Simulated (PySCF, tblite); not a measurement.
# C₄H₉AsBN: geometry, infrared bands, NMR shifts, spin-spin couplings, electronic excitations and core binding energies, part 3 of 3

tblite 0.8.0 and PySCF 2.14.0. Atoms count from 0. Earlier steps stand in the parts before.

## (7) Excited states and response: wB97X-D/def2-SVPD

What the job is given:

```
{"job": {"kind": "uv", "xc": "wB97X-D", "basis": "def2-SVPD", "ip": true}, "charge": 0, "multiplicity": 1}
As     2.231404     0.942828     0.646310
B     -0.177163    -2.203928    -1.115173
N     -0.688948    -1.038778    -0.486133
C     -1.143174    -0.946309     0.825787
C     -1.511218     0.342689     1.077169
C     -1.275834     1.095690    -0.125140
C     -0.775498     0.228922    -1.053101
H      1.497674     1.856584     1.618578
H      2.259232     2.016404    -0.435535
H      3.596477     1.376648     1.178809
H     -0.149245    -3.230817    -0.485871
H      0.201038    -2.119407    -2.255882
H     -1.154720    -1.828792     1.461101
H     -1.906201     0.725396     2.016430
H     -1.459114     2.158256    -0.273312
H     -0.465500     0.386740    -2.083407
```

Method: TDDFT wB97X-D/def2-SVPD, vertical, gas phase, core orbitals frozen in the response.

Standard output:

```text
coarse grid: 60600 points
cycle   1  E = -2472.8242694014  dE =  1.502e-01  |g| = 3.134e-01  |ddm| = 7.302e+00
cycle   2  E = -2472.8421424241  dE = -1.787e-02  |g| = 2.265e-01  |ddm| = 1.310e+00
cycle   3  E = -2472.8522763384  dE = -1.013e-02  |g| = 5.882e-02  |ddm| = 5.499e-01
cycle   4  E = -2472.8531425620  dE = -8.662e-04  |g| = 2.582e-02  |ddm| = 1.983e-01
cycle   5  E = -2472.8532944081  dE = -1.518e-04  |g| = 5.880e-03  |ddm| = 7.173e-02
cycle   6  E = -2472.8533031175  dE = -8.709e-06  |g| = 1.553e-03  |ddm| = 1.599e-02
final grid: 128456 points
cycle   7  E = -2472.8530723910  dE = -1.886e-06  |g| = 1.672e-03  |ddm| = 2.094e-02
cycle   8  E = -2472.8530723978  dE = -6.764e-09  |g| = 1.776e-03  |ddm| = 4.825e-03
cycle   9  E = -2472.8530729856  dE = -5.878e-07  |g| = 1.432e-04  |ddm| = 2.156e-03
cycle  10  E = -2472.8530729924  dE = -6.784e-09  |g| = 8.923e-05  |ddm| = 5.238e-04
cycle  11  E = -2472.8530729952  dE = -2.846e-09  |g| = 2.138e-05  |ddm| = 3.654e-04
cycle  12  E = -2472.8530729954  dE = -1.860e-10  |g| = 5.743e-06  |ddm| = 7.521e-05
converged SCF energy = -2472.8530729954

Static polarisability (au): isotropic 101.337, principal 89.027 98.650 116.332

Singlet excitations
state   eV       nm        f      main configurations
  1   4.7527    260.9   0.01107   H->L 0.99
  2   5.9317    209.0   0.17628   H-2->L 0.85
  3   6.2901    197.1   0.03519   H-1->L 0.90
  4   6.6667    186.0   0.00040   H-3->L 0.92
  5   6.7419    183.9   0.00937   H->L+1 0.73
  6   6.8370    181.3   0.06394   H->L+5 0.31, H->L+2 0.26, H->L+3 0.25
  7   6.9285    178.9   0.11366   H-1->L+1 0.62, H-1->L+2 0.15
  8   7.1139    174.3   0.02485   H-1->L+2 0.31, H-1->L+3 0.25, H->L+2 0.18
  9   7.2604    170.8   0.15853   H->L+3 0.26, H->L+2 0.16, H->L+4 0.12
 10   7.3360    169.0   0.18872   H->L+4 0.52, H-1->L+4 0.14

Triplet excitations (Tamm-Dancoff, eV): 3.5533 4.7666 5.8644 5.9313
Vertical ionisation energy (delta-SCF) = 8.5317 eV
```

It took 4.4 min on 1 thread of Arm Neoverse V1, shared host; peak memory 1.2 GiB.

Frontier orbitals and where they lie:

| orbital | eV | atoms |
| --- | --- | --- |
| HOMO−3 | -11.59 | B1 39 %, H11 21 %, H10 21 % |
| HOMO−2 | -9.63 | N2 26 %, C5 24 %, C4 23 % |
| HOMO−1 | -9.40 | As0 68 %, H9 10 %, H8 9 % |
| HOMO | -8.46 | C6 27 %, C3 26 %, C4 15 % |
| LUMO | 0.47 | B1 40 %, N2 11 %, H11 8 % |
| LUMO+1 | 1.96 | As0 33 %, B1 23 %, H8 8 % |
| LUMO+2 | 2.34 | As0 42 %, B1 17 %, H8 12 % |

With each of the 10 states as a Gaussian band of 0.4 eV half-width at 1/e, the curve within the window shown has maxima at 260 nm (ε 450), 207 nm (ε 7,900), 172 nm (ε 18,000) L/(mol cm). Beyond the last state computed it falls off for lack of states. The curve at chosen wavelengths:

(nm, ε (L/mol/cm)): (162, 7447), (167, 15045), (173, 18054), (178, 14784), (184, 9115), (189, 5872), (195, 5191), (200, 6478), (206, 7823), (211, 7424), (216, 5743), (222, 3297), (227, 1743), (233, 718), (238, 383), (244, 307), (249, 355), (254, 415), (260, 449), (265, 431), (271, 363), (276, 288), (282, 198), (287, 135), (293, 79), (298, 48)

Ground-state properties from the same run:

| property | computed |
| --- | --- |
| dipole moment (D) | 0.40 |
| polarisability (Å³) | 15.02 |
| HOMO–LUMO gap (eV) | 8.92 |
| −ε(HOMO) (eV) | 8.46 |

## (8) Shielding tensors: B97-2/pcSseg-1

Same as in step 7 but for these lines:

```diff
@@ -1,2 +1,2 @@
-{"job": {"kind": "uv", "xc": "wB97X-D", "basis": "def2-SVPD", "ip": true}, "charge": 0, "multiplicity": 1}
+{"job": {"kind": "nmr", "xc": "B97-2", "basis": "pcSseg-1", "pop": false}, "charge": 0, "multiplicity": 1}
 As     2.231404     0.942828     0.646310
```

With the program's defaults for keys left out, this is: GIAO B97-2/pcSseg-1 NMR shielding, non-relativistic, gas phase.

Standard output:

```text
coarse grid: 60600 points
cycle   1  E = -2473.5108796152  dE = -1.071e-01  |g| = 6.429e-01  |ddm| = 3.532e+00
cycle   2  E = -2473.5001330914  dE =  1.075e-02  |g| = 5.107e-01  |ddm| = 7.063e-01
cycle   3  E = -2473.5350671686  dE = -3.493e-02  |g| = 2.091e-01  |ddm| = 5.323e-01
cycle   4  E = -2473.5460872610  dE = -1.102e-02  |g| = 6.293e-02  |ddm| = 2.311e-01
cycle   5  E = -2473.5469344601  dE = -8.472e-04  |g| = 1.572e-02  |ddm| = 6.092e-02
cycle   6  E = -2473.5469897753  dE = -5.532e-05  |g| = 3.492e-03  |ddm| = 1.287e-02
cycle   7  E = -2473.5469919256  dE = -2.150e-06  |g| = 1.023e-03  |ddm| = 2.939e-03
final grid: 128456 points
cycle   8  E = -2473.5468878585  dE =  6.171e-08  |g| = 1.310e-03  |ddm| = 2.638e-03
cycle   9  E = -2473.5468875875  dE =  2.710e-07  |g| = 1.771e-03  |ddm| = 2.135e-03
cycle  10  E = -2473.5468882233  dE = -6.358e-07  |g| = 1.197e-04  |ddm| = 1.112e-03
cycle  11  E = -2473.5468882266  dE = -3.313e-09  |g| = 2.024e-05  |ddm| = 1.070e-04
cycle  12  E = -2473.5468882267  dE = -7.776e-11  |g| = 9.237e-06  |ddm| = 2.739e-05
converged SCF energy = -2473.5468882267

GIAO shielding tensors (ppm)
atom      isotropic    diamagn.    paramagn.     s11        s22        s33       span
  0 As    1869.695    2878.147   -1008.452   1788.222   1899.751   1921.111    132.889
  1 B       56.619     195.145    -138.527     13.950     43.487    112.419     98.468
  2 N       31.921     326.563    -294.642    -91.286    -10.864    197.913    289.199
  3 C       51.547     251.872    -200.326    -33.597     63.849    124.388    157.985
  4 C       63.390     255.252    -191.862    -23.843     57.555    156.459    180.302
  5 C       63.277     255.579    -192.302    -24.161     56.660    157.332    181.493
  6 C       51.099     253.647    -202.548    -34.217     62.075    125.439    159.656
  7 H       29.557      29.969      -0.412     22.039     26.946     39.685     17.645
  8 H       29.393      29.798      -0.405     22.134     25.894     40.153     18.019
  9 H       29.469      28.354       1.116     22.294     23.419     42.695     20.400
 10 H       25.808      29.666      -3.858     24.267     25.259     27.899      3.632
 11 H       25.815      30.054      -4.239     24.144     25.188     28.113      3.968
 12 H       24.335      31.071      -6.736     21.864     24.998     26.143      4.280
 13 H       24.877      31.254      -6.377     23.064     25.308     26.259      3.195
 14 H       24.982      32.114      -7.131     23.577     24.920     26.449      2.872
 15 H       24.430      32.616      -8.186     22.575     24.680     26.033      3.458
```

It took 24 s on 1 thread of Arm Neoverse V1, shared host; peak memory 1.1 GiB.

In short: δ C6 132.6, C3 132.1, C5 120.4, C4 120.3, H12 7.04, H15 6.95 ppm.

## (9) Core holes by ΔSCF: SCAN, X2C

Same as in step 8 but for these lines:

```diff
@@ -1,2 +1,2 @@
-{"job": {"kind": "nmr", "xc": "B97-2", "basis": "pcSseg-1", "pop": false}, "charge": 0, "multiplicity": 1}
+{"job": {"kind": "xps"}, "charge": 0, "multiplicity": 1}
 As     2.231404     0.942828     0.646310
```

Method: delta-SCF UKS SCAN, pcX-2 on the ionised atom, pcseg-1 elsewhere, spin-free X2C.

Standard output:

```text
ground state, core basis on atom 1 (B), 187 functions
  cycle   1  E = -2492.73296404  |g| = 3.85e-01
  cycle   2  E = -2492.69167756  |g| = 5.37e-01
  cycle   3  E = -2492.77085571  |g| = 1.46e-01
  cycle   4  E = -2492.77687413  |g| = 5.13e-02
  cycle   5  E = -2492.77752655  |g| = 2.04e-02
  cycle   6  E = -2492.77761908  |g| = 4.21e-03
  cycle   7  E = -2492.77762934  |g| = 1.48e-03
  cycle   8  E = -2492.77762550  |g| = 5.08e-04
  cycle   9  E = -2492.77762335  |g| = 1.50e-04
  E(ground) = -2492.69335871 Eh
hole in B 1s of atom 1
  cycle   1  E = -2485.15271623  |g| = 1.16e+00
  cycle   2  E = -2483.35713480  |g| = 1.82e+00
  cycle   3  E = -2485.37608452  |g| = 5.45e-01
  cycle   4  E = -2485.50419654  |g| = 3.63e-01
  cycle   5  E = -2485.41265402  |g| = 3.64e-01
  cycle   6  E = -2485.57161065  |g| = 1.13e-01
  cycle   7  E = -2485.57703417  |g| = 7.55e-02
  cycle   8  E = -2485.58193623  |g| = 4.13e-02
  cycle   9  E = -2485.58390684  |g| = 1.68e-02
  cycle  10  E = -2485.58447795  |g| = 1.11e-02
  cycle  11  E = -2485.58475979  |g| = 9.53e-03
  cycle  12  E = -2485.58478146  |g| = 9.85e-03
  cycle  13  E = -2485.58492204  |g| = 2.93e-03
  cycle  14  E = -2485.58492329  |g| = 2.59e-03
  cycle  15  E = -2485.58493161  |g| = 7.62e-04
  cycle  16  E = -2485.58493061  |g| = 5.04e-04
  cycle  17  E = -2485.58493245  |g| = 1.82e-04
  E(ion) = -2485.50007443 Eh   <S^2> = 1.1452   hole on atom = 1.000   binding energy = 195.739 eV
ground state, core basis on atom 2 (N), 187 functions
  cycle   1  E = -2492.79747893  |g| = 7.24e-02
  cycle   2  E = -2492.79744646  |g| = 1.67e-02
  cycle   3  E = -2492.79733242  |g| = 2.66e-02
  cycle   4  E = -2492.79750807  |g| = 4.95e-03
  cycle   5  E = -2492.79751628  |g| = 6.10e-04
  cycle   6  E = -2492.79751738  |g| = 2.30e-04
  E(ground) = -2492.71066680 Eh
hole in N 1s of atom 2
  cycle   1  E = -2477.16125489  |g| = 1.88e+00
  cycle   2  E = -2475.56810654  |g| = 2.51e+00
  cycle   3  E = -2477.59636756  |g| = 7.11e-01
  cycle   4  E = -2477.67599595  |g| = 5.85e-01
  cycle   5  E = -2477.87361873  |g| = 1.15e-01
  cycle   6  E = -2477.87969448  |g| = 2.52e-02
  cycle   7  E = -2477.88000760  |g| = 1.08e-02
  cycle   8  E = -2477.88006996  |g| = 3.81e-03
  cycle   9  E = -2477.88007246  |g| = 2.95e-03
  cycle  10  E = -2477.88007945  |g| = 6.04e-04
  cycle  11  E = -2477.88007740  |g| = 2.61e-04
  E(ion) = -2477.79155412 Eh   <S^2> = 0.7664   hole on atom = 1.000   binding energy = 405.970 eV
ground state, core basis on atom 3 (C), 187 functions
  cycle   1  E = -2492.78695771  |g| = 5.76e-02
  cycle   2  E = -2492.78686117  |g| = 2.39e-02
  cycle   3  E = -2492.78661373  |g| = 3.84e-02
  cycle   4  E = -2492.78699685  |g| = 4.08e-03
  cycle   5  E = -2492.78700391  |g| = 9.16e-04
  cycle   6  E = -2492.78700269  |g| = 3.01e-04
  E(ground) = -2492.70212157 Eh
hole in C 1s of atom 3
  cycle   1  E = -2481.51152292  |g| = 1.52e+00
  cycle   2  E = -2480.23585336  |g| = 2.16e+00
  cycle   3  E = -2481.96480010  |g| = 5.08e-01
  cycle   4  E = -2482.00080007  |g| = 4.13e-01
  cycle   5  E = -2482.09745422  |g| = 9.11e-02
  cycle   6  E = -2482.09998825  |g| = 5.73e-02
  cycle   7  E = -2482.10162363  |g| = 1.53e-02
  cycle   8  E = -2482.10179812  |g| = 5.05e-03
  cycle   9  E = -2482.10184929  |g| = 3.79e-03
  cycle  10  E = -2482.10190554  |g| = 2.85e-03
  cycle  11  E = -2482.10193283  |g| = 1.85e-03
  cycle  12  E = -2482.10194660  |g| = 1.04e-03
  cycle  13  E = -2482.10194912  |g| = 4.83e-04
  E(ion) = -2482.01560662 Eh   <S^2> = 0.7954   hole on atom = 1.000   binding energy = 290.795 eV
ground state, core basis on atom 4 (C), 187 functions
  cycle   1  E = -2492.78626330  |g| = 6.19e-02
  cycle   2  E = -2492.78570263  |g| = 5.34e-02
  cycle   3  E = -2492.78603494  |g| = 3.96e-02
  cycle   4  E = -2492.78643205  |g| = 1.02e-02
  cycle   5  E = -2492.78645727  |g| = 1.17e-03
  cycle   6  E = -2492.78645733  |g| = 5.41e-04
  cycle   7  E = -2492.78645822  |g| = 8.97e-05
  E(ground) = -2492.70150349 Eh
hole in C 1s of atom 4
  cycle   1  E = -2481.53832644  |g| = 1.52e+00
  cycle   2  E = -2479.48398413  |g| = 2.15e+00
  cycle   3  E = -2481.84380288  |g| = 6.66e-01
  cycle   4  E = -2482.03524398  |g| = 4.04e-01
  cycle   5  E = -2482.10839103  |g| = 1.68e-01
  cycle   6  E = -2482.12191190  |g| = 5.61e-02
  cycle   7  E = -2482.12351618  |g| = 1.80e-02
  cycle   8  E = -2482.12370542  |g| = 9.88e-03
  cycle   9  E = -2482.12379621  |g| = 5.23e-03
  cycle  10  E = -2482.12384714  |g| = 4.45e-03
  cycle  11  E = -2482.12388173  |g| = 2.13e-03
  cycle  12  E = -2482.12389088  |g| = 1.36e-03
  cycle  13  E = -2482.12389275  |g| = 5.38e-04
  cycle  14  E = -2482.12389360  |g| = 3.18e-04
  E(ion) = -2482.03799750 Eh   <S^2> = 0.7934   hole on atom = 1.000   binding energy = 290.169 eV
```

Run time: 50 s. Hardware: 1 thread of Arm Neoverse V1, shared host; peak memory 0.73 GiB.

Binding energies by hole, beside the orbital energy of the ground state; the difference holds orbital relaxation and, for a density functional, its self-interaction error:

| hole | stands for | ΔSCF (eV) | −ε (eV) | ⟨S²⟩ |
| --- | --- | --- | --- | --- |
| B1s on B1 | B1 | 195.74 (doubtful) | 180.6 | 1.145 |
| N1s on N2 | N2 | 405.97 | 387.3 | 0.766 |
| C1s on C3 | C3, C6 | 290.79 | 274.5 | 0.795 |
| C1s on C4 | C4, C5 | 290.17 | 273.7 | 0.793 |

Each hole run stands for the others of its class of like atoms.

Doubtful: the ion did not converge, its hole moved, or its ⟨S²⟩ is well above 0.75.

## (10) Side by side: NMR shifts

Shifts (ppm) of some atoms, chosen among heavy atoms and hydrogens apart, with basis size and wall time:

| run | C6 | C3 | C5 | C4 | H10 | H11 | N2 | functions | time |
| --- | --- | --- | --- | --- | --- | --- | --- | --- | --- |
| PBE0/pcSseg-1 | 135.8 | 135.3 | 123.3 | 123.2 | 5.71 | 5.70 | 238.4 | 188 | 29 s |
| B97-2/pcSseg-1 | 132.6 | 132.1 | 120.4 | 120.3 | 5.57 | 5.56 | 231.0 | 188 | 24 s |

## (11) Outcome

The summary covers parts 1 to 3.

| quantity | value |
| --- | --- |
| strongest single infrared mode (GFN2-xTB) | 1934 cm⁻¹, 801 km/mol |
| zero-point energy (GFN2-xTB) | 71.0 kcal/mol |
| point group | C1 |
| rotational constants (main isotopes) | 2.68, 0.90, 0.80 GHz |
| 13C shifts against TMS (PBE0/pcSseg-1) | 135.8, 135.3, 123.3, 123.2 ppm |
| 1H shifts against TMS (PBE0/pcSseg-1) | 7.09, 6.99, 6.56, 6.45, 5.71, 5.70, 1.98, 1.91, 1.82 ppm |
| 75As shifts against AsH3 (PBE0/pcSseg-1) | 14 ppm |
| 11B shifts against BF3·OEt2 (PBE0/pcSseg-1) | 47.6 ppm |
| 15N shifts against NH3 (PBE0/pcSseg-1) | 238.4 ppm |
| largest coupling of the table (B3LYP/pcSseg-1+pcJ-1) | 1J(C,H) C3–H12, 199.2 Hz |
| lowest singlet (wB97X-D/def2-SVPD) | 4.75 eV (261 nm), f = 0.011 |
| brightest single state of those computed | state 10, 7.34 eV, f = 0.189 |
| lowest triplet | 3.55 eV |
| vertical ionisation energy (ΔSCF) | 8.53 eV |
| C1s binding energies, SCAN/pcX-2 | C3 290.79, C4 290.17 eV |
| N1s binding energies, SCAN/pcX-2 | N2 405.97 eV |
| range of the shift of N2 | 231.0 to 238.4 ppm |

What this shows: Relaxing lowered the energy by 1.228 eV in 149 steps; the close pair that moved most is As0–B1, from 2.077 to 4.168 Å (GFN2-xTB). No mode is imaginary among the 42: a minimum at this level. The strongest single mode, at 1934 cm⁻¹, moves mainly H9. Unscaled tight-binding wavenumbers are off by several per cent, some by more. Its intensities can rank the bands wrongly. Over 8 steps the energy fell by 0.215 eV; of the close pairs, As0–B1 changed most, 4.169 to 4.337 Å (PBE0/def2-SVP). The structure rearranged or came apart on optimisation; the results belong to the end geometry, not to the formula as drawn. Shifts at one fixed geometry are not the observed spectrum, which averages over the motion. At PBE0/pcSseg-1: The widest tensor belongs to N2: span 298 ppm, with a paramagnetic part of -299 ppm. NICS(1)zz of -29 ppm above the planar ring from N2 marks a diatropic (aromatic) ring current. The lowest singlet, at 4.75 eV, is HOMO→LUMO 0.99 and is weak; of the 10 states computed, the strongest absorption comes from state 10 at 7.34 eV (the last computed, so partners may be missing). The lowest triplet lies 1.20 eV below the lowest singlet (triplets in Tamm-Dancoff, singlets in full TDDFT). The orbital energy would give 8.46 eV for ionisation, ΔSCF gives 8.53 eV. The C1s levels kept as sound span 0.63 eV, from C4 up to C3. In ppm, N2 moves most: its shift spreads over 7.4 ppm, from 231.0 (B97-2/pcSseg-1) to 238.4 (PBE0/pcSseg-1). Part of that comes from the computed reference. Spin-orbit coupling is left out, which matters for shieldings and couplings at and beside the heavy atoms.
